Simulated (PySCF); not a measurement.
# C₃H₆AlFS: NMR shifts at several levels of theory, part 2 of 2

PySCF 2.14.0. Atoms count from 0.

## 8. NMR shieldings: OPBE/pcSseg-1

Job settings and geometry (Å):

```
{"job": {"kind": "nmr", "xc": "OPBE", "basis": "pcSseg-1", "pop": false}, "charge": 0, "multiplicity": 1}
C     -2.071641    -0.270514     0.473378
Al    -0.774879     0.401808    -0.815927
S      0.762105    -1.127754    -1.566559
C      2.010799    -0.606406    -0.470057
C      1.914156     0.413074     0.378214
F      0.702176     1.118295     0.390296
H     -1.583983    -0.876484     1.254460
H     -2.808800    -0.924537    -0.023234
H     -2.636618     0.536716     0.967840
H     -1.029724     1.636963    -1.777684
H      2.954688    -1.159030    -0.485127
H      2.613239     0.830509     1.097367
```

Level: GIAO OPBE/pcSseg-1 NMR shielding, non-relativistic, gas phase.

The log of the run:

```text
coarse grid: 11312 points
cycle   1  E = -858.0443011632  dE =  4.356e-01  |g| = 5.847e-01  |ddm| = 3.253e+00
cycle   2  E = -857.8954210053  dE =  1.489e-01  |g| = 9.229e-01  |ddm| = 1.477e+00
cycle   3  E = -858.1192219413  dE = -2.238e-01  |g| = 2.289e-01  |ddm| = 1.087e+00
cycle   4  E = -858.1328718738  dE = -1.365e-02  |g| = 7.698e-02  |ddm| = 2.827e-01
cycle   5  E = -858.1344557947  dE = -1.584e-03  |g| = 2.086e-02  |ddm| = 9.301e-02
cycle   6  E = -858.1345466603  dE = -9.087e-05  |g| = 8.652e-03  |ddm| = 2.369e-02
cycle   7  E = -858.1345633535  dE = -1.669e-05  |g| = 2.598e-03  |ddm| = 1.115e-02
cycle   8  E = -858.1345649485  dE = -1.595e-06  |g| = 4.765e-04  |ddm| = 3.505e-03
final grid: 101096 points
cycle   9  E = -858.1811260885  dE = -1.117e-04  |g| = 2.189e-02  |ddm| = 5.145e-02
cycle  10  E = -858.1808276833  dE =  2.984e-04  |g| = 3.968e-02  |ddm| = 6.037e-02
cycle  11  E = -858.1812017349  dE = -3.741e-04  |g| = 8.140e-03  |ddm| = 4.930e-02
cycle  12  E = -858.1812196404  dE = -1.791e-05  |g| = 2.785e-03  |ddm| = 9.743e-03
cycle  13  E = -858.1812214851  dE = -1.845e-06  |g| = 3.680e-04  |ddm| = 2.362e-03
cycle  14  E = -858.1812215155  dE = -3.046e-08  |g| = 1.831e-04  |ddm| = 6.642e-04
cycle  15  E = -858.1812215244  dE = -8.838e-09  |g| = 3.902e-05  |ddm| = 2.040e-04
cycle  16  E = -858.1812215247  dE = -2.938e-10  |g| = 1.069e-05  |ddm| = 4.190e-05
converged SCF energy = -858.1812215247

GIAO shielding tensors (ppm)
atom      isotropic    diamagn.    paramagn.     s11        s22        s33       span
  0 C      193.425     252.926     -59.501    190.549    192.009    197.718      7.170
  1 Al     380.445     796.013    -415.567    317.022    358.955    465.360    148.338
  2 S      604.587    1059.055    -454.468    441.283    678.898    693.580    252.297
  3 C       68.521     259.617    -191.097    -26.480     80.603    151.439    177.919
  4 C       34.926     249.632    -214.707    -46.222     61.110     89.890    136.112
  5 F      312.251     475.567    -163.316    270.758    329.859    336.135     65.377
  6 H       31.571      31.290       0.281     27.036     30.103     37.574     10.538
  7 H       31.672      28.979       2.693     27.541     28.770     38.706     11.165
  8 H       31.534      29.483       2.051     27.329     28.358     38.914     11.585
  9 H       26.371      28.332      -1.961     23.282     23.921     31.911      8.629
 10 H       25.138      28.810      -3.672     22.011     24.181     29.222      7.211
 11 H       23.689      29.074      -5.386     21.690     23.816     25.560      3.870
```

It took 20 s on 1 thread of Arm Neoverse V1, shared host; peak memory 0.74 GiB.

Key values: δ C4 150.2, C3 116.6, C0 -8.3, Al1 115.5, H11 7.54, H10 6.09 ppm.

## 9. Nuclear shieldings: KT2/pcSseg-1

Settings changed since step 8:

```diff
@@ -1,2 +1,2 @@
-{"job": {"kind": "nmr", "xc": "OPBE", "basis": "pcSseg-1", "pop": false}, "charge": 0, "multiplicity": 1}
+{"job": {"kind": "nmr", "xc": "KT2", "basis": "pcSseg-1", "pop": false}, "charge": 0, "multiplicity": 1}
 C     -2.071641    -0.270514     0.473378
```

Method: GIAO KT2/pcSseg-1 NMR shielding, non-relativistic, gas phase.

The log of the run:

```text
coarse grid: 11312 points
cycle   1  E = -866.9043780450  dE =  4.876e-01  |g| = 6.624e-01  |ddm| = 3.179e+00
cycle   2  E = -866.7236041328  dE =  1.808e-01  |g| = 1.062e+00  |ddm| = 1.588e+00
cycle   3  E = -866.9943496840  dE = -2.707e-01  |g| = 2.047e-01  |ddm| = 1.168e+00
cycle   4  E = -867.0049962800  dE = -1.065e-02  |g| = 8.624e-02  |ddm| = 2.913e-01
cycle   5  E = -867.0069952404  dE = -1.999e-03  |g| = 2.626e-02  |ddm| = 1.104e-01
cycle   6  E = -867.0071334528  dE = -1.382e-04  |g| = 9.856e-03  |ddm| = 2.850e-02
cycle   7  E = -867.0071567113  dE = -2.326e-05  |g| = 2.540e-03  |ddm| = 1.215e-02
cycle   8  E = -867.0071583660  dE = -1.655e-06  |g| = 4.588e-04  |ddm| = 3.609e-03
final grid: 101096 points
cycle   9  E = -867.1038389749  dE = -1.312e-04  |g| = 2.987e-02  |ddm| = 4.064e-02
cycle  10  E = -867.1033978336  dE =  4.411e-04  |g| = 5.534e-02  |ddm| = 6.013e-02
cycle  11  E = -867.1039827153  dE = -5.849e-04  |g| = 4.392e-03  |ddm| = 4.561e-02
cycle  12  E = -867.1039859430  dE = -3.228e-06  |g| = 1.533e-03  |ddm| = 5.487e-03
cycle  13  E = -867.1039865753  dE = -6.323e-07  |g| = 3.139e-04  |ddm| = 1.604e-03
cycle  14  E = -867.1039865916  dE = -1.636e-08  |g| = 1.845e-04  |ddm| = 4.509e-04
cycle  15  E = -867.1039866017  dE = -1.010e-08  |g| = 2.900e-05  |ddm| = 2.203e-04
cycle  16  E = -867.1039866019  dE = -1.701e-10  |g| = 1.263e-05  |ddm| = 4.018e-05
converged SCF energy = -867.1039866019

GIAO shielding tensors (ppm)
atom      isotropic    diamagn.    paramagn.     s11        s22        s33       span
  0 C      190.262     252.411     -62.149    185.997    188.780    196.008     10.011
  1 Al     365.004     798.537    -433.533    291.655    352.529    450.828    159.173
  2 S      596.533    1060.653    -464.119    439.450    665.512    684.638    245.188
  3 C       68.035     260.479    -192.445    -26.648     82.265    148.487    175.134
  4 C       31.984     250.646    -218.662    -47.947     58.834     85.065    133.013
  5 F      313.944     477.609    -163.665    279.504    326.149    336.180     56.676
  6 H       31.511      31.327       0.184     27.062     30.060     37.409     10.347
  7 H       31.606      29.012       2.594     27.572     28.765     38.480     10.907
  8 H       31.427      29.506       1.921     27.258     28.304     38.717     11.459
  9 H       26.072      28.305      -2.233     22.962     23.607     31.646      8.684
 10 H       25.224      28.604      -3.381     21.992     24.220     29.459      7.467
 11 H       23.553      29.022      -5.469     21.601     23.730     25.327      3.726
```

Wall time 20 s (1 thread of Arm Neoverse V1, shared host); peak memory 0.74 GiB.

This run: δ C4 151.2, C3 115.2, C0 -7.0, Al1 132.7, H11 7.63, H10 5.96 ppm.

## 10. NMR shieldings: KT3/pcSseg-1

Settings changed since step 9:

```diff
@@ -1,2 +1,2 @@
-{"job": {"kind": "nmr", "xc": "KT2", "basis": "pcSseg-1", "pop": false}, "charge": 0, "multiplicity": 1}
+{"job": {"kind": "nmr", "xc": "KT3", "basis": "pcSseg-1", "pop": false}, "charge": 0, "multiplicity": 1}
 C     -2.071641    -0.270514     0.473378
```

Level: GIAO KT3/pcSseg-1 NMR shielding, non-relativistic, gas phase.

The log of the run:

```text
coarse grid: 11312 points
cycle   1  E = -866.1442847565  dE =  4.704e-01  |g| = 6.800e-01  |ddm| = 3.203e+00
cycle   2  E = -865.9688312316  dE =  1.755e-01  |g| = 1.063e+00  |ddm| = 1.625e+00
cycle   3  E = -866.2396329288  dE = -2.708e-01  |g| = 2.107e-01  |ddm| = 1.172e+00
cycle   4  E = -866.2508257254  dE = -1.119e-02  |g| = 8.718e-02  |ddm| = 2.869e-01
cycle   5  E = -866.2528721245  dE = -2.046e-03  |g| = 2.571e-02  |ddm| = 1.096e-01
cycle   6  E = -866.2530075657  dE = -1.354e-04  |g| = 9.715e-03  |ddm| = 2.844e-02
cycle   7  E = -866.2530295956  dE = -2.203e-05  |g| = 2.627e-03  |ddm| = 1.193e-02
cycle   8  E = -866.2530313908  dE = -1.795e-06  |g| = 4.860e-04  |ddm| = 3.768e-03
final grid: 101096 points
cycle   9  E = -866.3398676857  dE = -1.701e-04  |g| = 2.596e-02  |ddm| = 4.129e-02
cycle  10  E = -866.3396186131  dE =  2.491e-04  |g| = 4.594e-02  |ddm| = 4.084e-02
cycle  11  E = -866.3399482437  dE = -3.296e-04  |g| = 5.736e-03  |ddm| = 3.167e-02
cycle  12  E = -866.3399521990  dE = -3.955e-06  |g| = 3.460e-03  |ddm| = 7.322e-03
cycle  13  E = -866.3399555137  dE = -3.315e-06  |g| = 3.303e-04  |ddm| = 3.247e-03
cycle  14  E = -866.3399555330  dE = -1.928e-08  |g| = 1.777e-04  |ddm| = 5.940e-04
cycle  15  E = -866.3399555427  dE = -9.675e-09  |g| = 1.837e-05  |ddm| = 2.486e-04
cycle  16  E = -866.3399555428  dE = -9.413e-11  |g| = 6.776e-06  |ddm| = 3.293e-05
converged SCF energy = -866.3399555428

GIAO shielding tensors (ppm)
atom      isotropic    diamagn.    paramagn.     s11        s22        s33       span
  0 C      190.157     251.650     -61.494    187.189    188.537    194.744      7.556
  1 Al     384.569     797.721    -413.152    320.660    364.513    468.534    147.875
  2 S      597.925    1060.748    -462.823    435.501    666.100    692.173    256.671
  3 C       67.822     259.454    -191.631    -26.168     81.846    147.789    173.957
  4 C       33.921     249.943    -216.022    -45.309     60.426     86.646    131.955
  5 F      316.215     477.745    -161.531    280.931    328.106    339.607     58.675
  6 H       31.685      31.497       0.188     27.311     30.258     37.485     10.174
  7 H       31.780      29.125       2.656     27.814     29.004     38.524     10.710
  8 H       31.630      29.631       2.000     27.535     28.548     38.808     11.273
  9 H       26.570      28.614      -2.045     23.465     24.101     32.142      8.677
 10 H       25.375      28.894      -3.519     22.201     24.378     29.545      7.344
 11 H       23.751      29.306      -5.555     21.808     23.903     25.541      3.733
```

Run time: 20 s. Hardware: 1 thread of Arm Neoverse V1, shared host; peak memory 0.74 GiB.

This run: δ C4 148.4, C3 114.5, C0 -7.9, Al1 117.8, H11 7.57, H10 5.95 ppm.

## 11. Shielding tensors: B97-D/pcSseg-1

Settings changed since step 10:

```diff
@@ -1,2 +1,2 @@
-{"job": {"kind": "nmr", "xc": "KT3", "basis": "pcSseg-1", "pop": false}, "charge": 0, "multiplicity": 1}
+{"job": {"kind": "nmr", "xc": "B97-D", "basis": "pcSseg-1", "pop": false}, "charge": 0, "multiplicity": 1}
 C     -2.071641    -0.270514     0.473378
```

With the program's defaults for keys left out, this is: GIAO B97-D/pcSseg-1 NMR shielding, non-relativistic, gas phase.

The log of the run:

```text
coarse grid: 11312 points
cycle   1  E = -858.0837391794  dE =  4.488e-01  |g| = 6.514e-01  |ddm| = 3.226e+00
cycle   2  E = -857.8959333743  dE =  1.878e-01  |g| = 1.049e+00  |ddm| = 1.626e+00
cycle   3  E = -858.1751567169  dE = -2.792e-01  |g| = 2.291e-01  |ddm| = 1.203e+00
cycle   4  E = -858.1889338216  dE = -1.378e-02  |g| = 8.388e-02  |ddm| = 2.991e-01
cycle   5  E = -858.1907724552  dE = -1.839e-03  |g| = 2.581e-02  |ddm| = 1.025e-01
cycle   6  E = -858.1909090278  dE = -1.366e-04  |g| = 9.890e-03  |ddm| = 2.788e-02
cycle   7  E = -858.1909321803  dE = -2.315e-05  |g| = 2.745e-03  |ddm| = 1.253e-02
cycle   8  E = -858.1909339567  dE = -1.776e-06  |g| = 4.915e-04  |ddm| = 3.644e-03
final grid: 101096 points
cycle   9  E = -858.2240077668  dE = -3.155e-05  |g| = 2.314e-02  |ddm| = 3.003e-02
cycle  10  E = -858.2237791969  dE =  2.286e-04  |g| = 4.174e-02  |ddm| = 4.131e-02
cycle  11  E = -858.2240836516  dE = -3.045e-04  |g| = 4.133e-03  |ddm| = 3.090e-02
cycle  12  E = -858.2240861134  dE = -2.462e-06  |g| = 1.719e-03  |ddm| = 4.448e-03
cycle  13  E = -858.2240868859  dE = -7.725e-07  |g| = 3.801e-04  |ddm| = 1.678e-03
cycle  14  E = -858.2240869199  dE = -3.400e-08  |g| = 1.438e-04  |ddm| = 5.126e-04
cycle  15  E = -858.2240869260  dE = -6.065e-09  |g| = 2.386e-05  |ddm| = 1.874e-04
cycle  16  E = -858.2240869261  dE = -1.392e-10  |g| = 7.981e-06  |ddm| = 3.458e-05
converged SCF energy = -858.2240869261

GIAO shielding tensors (ppm)
atom      isotropic    diamagn.    paramagn.     s11        s22        s33       span
  0 C      187.836     251.433     -63.597    185.147    186.141    192.221      7.073
  1 Al     376.099     796.188    -420.089    311.506    353.685    463.105    151.599
  2 S      577.369    1059.897    -482.527    409.490    648.947    673.671    264.182
  3 C       58.104     259.223    -201.119    -41.576     71.028    144.860    186.436
  4 C       26.213     249.668    -223.455    -56.361     53.534     81.465    137.826
  5 F      319.314     477.325    -158.011    284.026    334.974    338.942     54.917
  6 H       31.807      31.568       0.239     27.520     30.409     37.491      9.971
  7 H       31.875      29.194       2.682     27.959     29.140     38.527     10.568
  8 H       31.737      29.693       2.043     27.705     28.682     38.823     11.118
  9 H       26.652      28.849      -2.198     23.546     24.213     32.196      8.650
 10 H       25.342      28.642      -3.300     22.390     24.258     29.379      6.989
 11 H       23.898      29.173      -5.275     21.959     23.990     25.745      3.786
```

It took 20 s on 1 thread of Arm Neoverse V1, shared host; peak memory 0.74 GiB.

In short: δ C4 153.0, C3 121.1, C0 -8.7, Al1 120.7, H11 7.51, H10 6.07 ppm.

## 12. Nuclear shieldings: B3LYP/pcSseg-1

Settings changed since step 11:

```diff
@@ -1,2 +1,2 @@
-{"job": {"kind": "nmr", "xc": "B97-D", "basis": "pcSseg-1", "pop": false}, "charge": 0, "multiplicity": 1}
+{"job": {"kind": "nmr", "xc": "B3LYP", "basis": "pcSseg-1", "pop": false}, "charge": 0, "multiplicity": 1}
 C     -2.071641    -0.270514     0.473378
```

With the program's defaults for keys left out, this is: GIAO B3LYP/pcSseg-1 NMR shielding, non-relativistic, gas phase.

The log of the run:

```text
coarse grid: 11312 points
cycle   1  E = -858.2885395291  dE =  5.016e-01  |g| = 5.601e-01  |ddm| = 3.160e+00
cycle   2  E = -858.2223865586  dE =  6.615e-02  |g| = 7.574e-01  |ddm| = 1.185e+00
cycle   3  E = -858.3625034502  dE = -1.401e-01  |g| = 1.175e-01  |ddm| = 7.556e-01
cycle   4  E = -858.3655116979  dE = -3.008e-03  |g| = 5.112e-02  |ddm| = 1.369e-01
cycle   5  E = -858.3661604622  dE = -6.488e-04  |g| = 1.227e-02  |ddm| = 5.223e-02
cycle   6  E = -858.3661912672  dE = -3.080e-05  |g| = 4.793e-03  |ddm| = 1.313e-02
cycle   7  E = -858.3661959392  dE = -4.672e-06  |g| = 1.268e-03  |ddm| = 4.672e-03
final grid: 101096 points
cycle   8  E = -858.4126964186  dE = -1.568e-05  |g| = 7.463e-03  |ddm| = 1.529e-02
cycle   9  E = -858.4126809847  dE =  1.543e-05  |g| = 1.164e-02  |ddm| = 1.299e-02
cycle  10  E = -858.4127081592  dE = -2.717e-05  |g| = 7.529e-04  |ddm| = 8.215e-03
cycle  11  E = -858.4127082697  dE = -1.106e-07  |g| = 2.083e-04  |ddm| = 7.932e-04
cycle  12  E = -858.4127082783  dE = -8.613e-09  |g| = 7.003e-05  |ddm| = 2.092e-04
cycle  13  E = -858.4127082795  dE = -1.144e-09  |g| = 3.096e-05  |ddm| = 9.971e-05
cycle  14  E = -858.4127082797  dE = -2.451e-10  |g| = 7.550e-06  |ddm| = 3.000e-05
converged SCF energy = -858.4127082797

GIAO shielding tensors (ppm)
atom      isotropic    diamagn.    paramagn.     s11        s22        s33       span
  0 C      187.603     251.015     -63.412    184.661    185.825    192.323      7.663
  1 Al     360.584     795.256    -434.672    292.998    337.064    451.691    158.693
  2 S      578.046    1058.922    -480.876    396.742    650.998    686.399    289.656
  3 C       49.324     259.168    -209.844    -60.902     62.505    146.369    207.271
  4 C       20.291     249.493    -229.202    -69.575     52.235     78.213    147.788
  5 F      328.139     477.727    -149.588    295.582    343.790    345.046     49.464
  6 H       31.768      31.482       0.286     27.391     30.324     37.589     10.198
  7 H       31.826      29.156       2.670     27.812     29.017     38.650     10.838
  8 H       31.700      29.647       2.053     27.566     28.573     38.962     11.396
  9 H       26.604      28.684      -2.080     23.467     24.152     32.192      8.725
 10 H       25.178      28.523      -3.345     22.262     24.206     29.065      6.803
 11 H       23.923      28.958      -5.035     21.881     24.000     25.887      4.006
```

Run time: 13 s. Hardware: 1 thread of Arm Neoverse V1, shared host; peak memory 0.83 GiB.

In short: δ C4 158.9, C3 129.9, C0 -8.4, Al1 124.2, H11 7.46, H10 6.20 ppm.

## 13. Comparing the runs: NMR shifts

Shifts (ppm) of some atoms, chosen among heavy atoms and hydrogens apart, with basis size and wall time:

| run | C4 | C3 | H10 | H9 | Al1 | S2 | F5 | functions | time |
| --- | --- | --- | --- | --- | --- | --- | --- | --- | --- |
| HF/pcSseg-1 | 154.5 | 134.2 | 6.52 | 4.36 | 98.5 | -165 | -135.0 | 146 | 7 s |
| LDA/pcSseg-1 | 163.5 | 128.2 | 6.19 | 5.41 | 152.1 | -74 | -167.9 | 146 | 16 s |
| PBE/pcSseg-1 | 157.4 | 123.1 | 6.09 | 5.08 | 134.4 | -81 | -164.0 | 146 | 20 s |
| BLYP/pcSseg-1 | 158.3 | 125.9 | 6.06 | 4.94 | 133.3 | -68 | -166.0 | 146 | 20 s |
| BP86/pcSseg-1 | 157.5 | 123.6 | 6.10 | 5.06 | 132.5 | -80 | -166.5 | 146 | 19 s |
| OPBE/pcSseg-1 | 150.2 | 116.6 | 6.09 | 4.86 | 115.5 | -98 | -156.3 | 146 | 20 s |
| KT2/pcSseg-1 | 151.2 | 115.2 | 5.96 | 5.11 | 132.7 | -78 | -175.4 | 146 | 20 s |
| KT3/pcSseg-1 | 148.4 | 114.5 | 5.95 | 4.75 | 117.8 | -82 | -166.8 | 146 | 20 s |
| B97-D/pcSseg-1 | 153.0 | 121.1 | 6.07 | 4.76 | 120.7 | -80 | -164.5 | 146 | 20 s |
| B3LYP/pcSseg-1 | 158.9 | 129.9 | 6.20 | 4.78 | 124.2 | -93 | -156.2 | 146 | 13 s |

## 14. Summary of results

The summary covers parts 1 to 2.

```
                                                            quantity                        value
                                                         point group                           C1
                                rotational constants (main isotopes)         3.14, 2.04, 1.45 GHz
                                13C shifts against TMS (HF/pcSseg-1)       154.5, 134.2, -8.1 ppm
1H shifts against TMS (HF/pcSseg-1, means over atoms taken as alike)  7.38, 6.52, 4.36, -0.37 ppm
                             27Al shifts against AlH4- (HF/pcSseg-1)                     98.5 ppm
                                33S shifts against CS2 (HF/pcSseg-1)                     -165 ppm
                              19F shifts against CFCl3 (HF/pcSseg-1)                   -135.0 ppm
                                            range of the shift of S2              -165 to -68 ppm
```

What this shows: Single values in the summary come from the first sound run of each kind (HF/pcSseg-1), which need not be the best level. The start of the PBE0/def2-SVP relaxation was shaken at random by about 0.01 Å, so part of the energy gained, and of the first lengths quoted, undoes that. The optimisation took 20 steps and gained 0.256 eV; among the close pairs (by a distance rule), C3–H10 changed most, from 1.036 to 1.094 Å. At HF/pcSseg-1: Shielding is most anisotropic at S2 (span 332 ppm, paramagnetic term -379 ppm). In ppm, S2 moves most: its shift spreads over 97 ppm, from -165 (HF/pcSseg-1) to -68 (BLYP/pcSseg-1).
